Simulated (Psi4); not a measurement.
**CH3BeCl (BeMeCl): CCSD(T)/def2-TZVP**

What is the energy change on altering one bond length of CH3BeCl (BeMeCl) at CCSD(T)/def2-TZVP? 

The calculation is run with Psi4 1.11.

## (1) The molecule

The species is CH3BeCl (6 atoms), typed as a singlet with charge 0. As SMILES, `[CH3][Be][Cl]`. The shape comes from GFN2-xTB, which is rough for such elements, and wasn't checked as a minimum.

Bond lengths: Be1–C2 1.729 Å, Be1–Cl6 1.760 Å, C2–H3 1.088 Å, C2–H4 1.088 Å, C2–H5 1.088 Å. Angles: C2–Be1–Cl6 179.0°, Be1–C2–H3 114.3°, Be1–C2–H4 113.6°, Be1–C2–H5 113.9°, H3–C2–H4 104.6°, H3–C2–H5 104.7°, H4–C2–H5 104.6°.

## (2) The energy at CCSD(T)/def2-TZVP

File ch3becl.dat:

```
memory 1.6 GB

molecule molecule1 {
  0 1
  Be    -0.015280     0.009450    -1.080060
  C      0.000940     0.000400     0.648900
  H     -0.428000     0.890190     1.105010
  H      0.999220    -0.073520     1.075530
  H     -0.549090    -0.827950     1.090990
  Cl    -0.007790     0.001430    -2.840370
  symmetry c1
}

set {
  basis def2-TZVP
  reference rhf
  puream true
  e_convergence 1e-09
  d_convergence 1e-08
  scf_type pk
  num_frozen_docc 6
}

e, wfn = energy('ccsd(t)', return_wfn=True)
```

Run with:

```sh
$ psi4 -n 1 ch3becl.dat ch3becl.out
```

ch3becl.out, shortened:

```text
[...]
  Running in c1 symmetry.
[...]
  Nuclear repulsion =   62.246892254634204
[...]
  Multiplicity = 1
[...]
  Nalpha       = 15
  Nbeta        = 15
[...]
   @RHF iter   2:  -513.83982582747262   -8.81329e-02   1.93555e-03 DIIS/ADIIS
[...]
   @RHF iter  10:  -513.86017350665213   -5.70708e-11   8.31392e-09 DIIS
[...]
      * MP2 total energy                      = -514.285515279427614
[...]
      * CCSD total energy                     = -514.325125263209316
[...]
      * CCSD(T) total energy                  = -514.341262127147616
[...]
```

Wall time 32 s (1 thread of Intel Xeon 6975P-C (Granite Rapids), shared host); peak memory 1.2 GiB.

## (3) The distorted shape

File ch3becl.json:

```json
{
 "schema_name": "qcschema_input",
 "schema_version": 1,
 "molecule": {
  "schema_name": "qcschema_molecule",
  "schema_version": 2,
  "symbols": ["Be", "C", "H", "H", "H", "Cl"],
  "geometry": [-0.03312123, 0.02240459, -1.04315528, -0.00246987, 0.00530257, 2.2241056, -0.813049, 1.68676198, 3.08602859, 1.88400592, -0.13438598, 3.03031946, -1.04187593, -1.56005206, 3.05953463, -0.01472097, 0.00270231, -5.36752139],
  "molecular_charge": 0,
  "molecular_multiplicity": 1,
  "fix_symmetry": "c1"
 },
 "driver": "energy",
 "model": {
  "method": "ccsd(t)",
  "basis": "def2-TZVP"
 },
 "keywords": {
  "puream": true,
  "e_convergence": 1e-09,
  "d_convergence": 1e-08,
  "scf_type": "pk",
  "num_frozen_docc": 6
 }
}
```

Run with:

```sh
$ psi4 --qcschema ch3becl.json -n 1 --memory 1600MB
```

stdout, shortened:

```text
[...]
                   'protocols': {'error_correction': {'default_policy': True, 'policies': None},
                                 'native_files': 'none',
[...]
   @RHF iter   1:  -513.69327276515878   -8.72677e-01   4.61069e-03 DIIS/ADIIS
[...]
   @RHF iter  11:  -513.82034417968350   -1.94404e-11   6.06263e-09 DIIS
[...]
      * MP2 total energy                      = -514.246604879887741
[...]
      * CCSD total energy                     = -514.286485058855874
[...]
      * CCSD(T) total energy                  = -514.303228188808021
[...]
```

The result, in JSON:

```text
{
 "driver": "energy",
 "model": {
  "method": "ccsd(t)",
  "basis": "def2-TZVP"
 },
 "success": true,
 "return_result": -514.303228188808,
 "properties": {
  "calcinfo_nbasis": 105,
  "calcinfo_nmo": 105,
  "calcinfo_nalpha": 15,
  "calcinfo_nbeta": 15,
  "calcinfo_natom": 6,
  "nuclear_repulsion_energy": 54.748187546258016,
  "return_energy": -514.303228188808,
  "scf_one_electron_energy": -816.8732859648321,
  "scf_two_electron_energy": 248.30475423889064,
  "scf_dipole_moment": [-0.013288898895440285, 0.011542710703547971, 1.4123639023928432],
  "scf_total_energy": -513.8203441796835,
  "scf_iterations": 11,
  "mp2_same_spin_correlation_energy": -0.0924271895671066,
  "mp2_opposite_spin_correlation_energy": -0.3338335106358098,
  "mp2_singles_energy": -1.075304317178051e-27,
  "mp2_doubles_energy": -0.4262607002029164,
  "mp2_correlation_energy": -0.4262607002029164,
  "mp2_total_energy": -514.2466048798877,
  "ccsd_same_spin_correlation_energy": -0.08810916019051296,
  "ccsd_opposite_spin_correlation_energy": -0.3780317189804613,
  "ccsd_singles_energy": 0.0,
  "ccsd_doubles_energy": -0.46614087917097424,
  "ccsd_correlation_energy": -0.46614087917097435,
  "ccsd_total_energy": -514.2864850588559,
  "ccsd_iterations": 16,
  "ccsd_prt_pr_correlation_energy": -0.48288400912315665,
  "ccsd_prt_pr_total_energy": -514.303228188808
 }
}
```

Run time: 33 s. Hardware: 1 thread of Intel Xeon 6975P-C (Granite Rapids), shared host; peak memory 1.2 GiB.

## (4) What came out

At CCSD(T)/def2-TZVP, 6 core orbitals frozen:

| quantity | value |
| --- | --- |
| first shape: total energy | -514.34126 Eh |
| first shape: HOMO energy (Hartree–Fock orbitals) | -12.19 eV |
| first shape: LUMO energy (Hartree–Fock orbitals) | 1.42 eV |
| first shape: HOMO–LUMO gap (Hartree–Fock orbitals) | 13.61 eV |
| first shape: correlation energy (6 core orbitals frozen) | -481.1 mEh |
| first shape: (T) correction | -16.14 mEh |
| first shape: T1 diagnostic | 0.008 |
| distorted shape: total energy | -514.30323 Eh |
| distorted shape: HOMO energy (Hartree–Fock orbitals) | -11.59 eV |
| distorted shape: LUMO energy (Hartree–Fock orbitals) | 1.10 eV |
| distorted shape: HOMO–LUMO gap (Hartree–Fock orbitals) | 12.69 eV |
| distorted shape: correlation energy (6 core orbitals frozen) | -482.9 mEh |
| distorted shape: (T) correction | -16.74 mEh |
| distorted shape: T1 diagnostic | 0.010 |
| energy change with the Be1–Cl6 bond stretched from 1.760 to 2.288 Å | 1.035 eV |

What this shows: With the Be1–Cl6 bond stretched from 1.760 to 2.288 Å the energy rises by 1.03 eV (24 kcal/mol). The first shape isn't relaxed at this level, so the change isn't measured from a minimum. The triples (first shape) make up 3.4 % of the correlation energy. The triples (distorted shape) make up 3.5 % of the correlation energy.
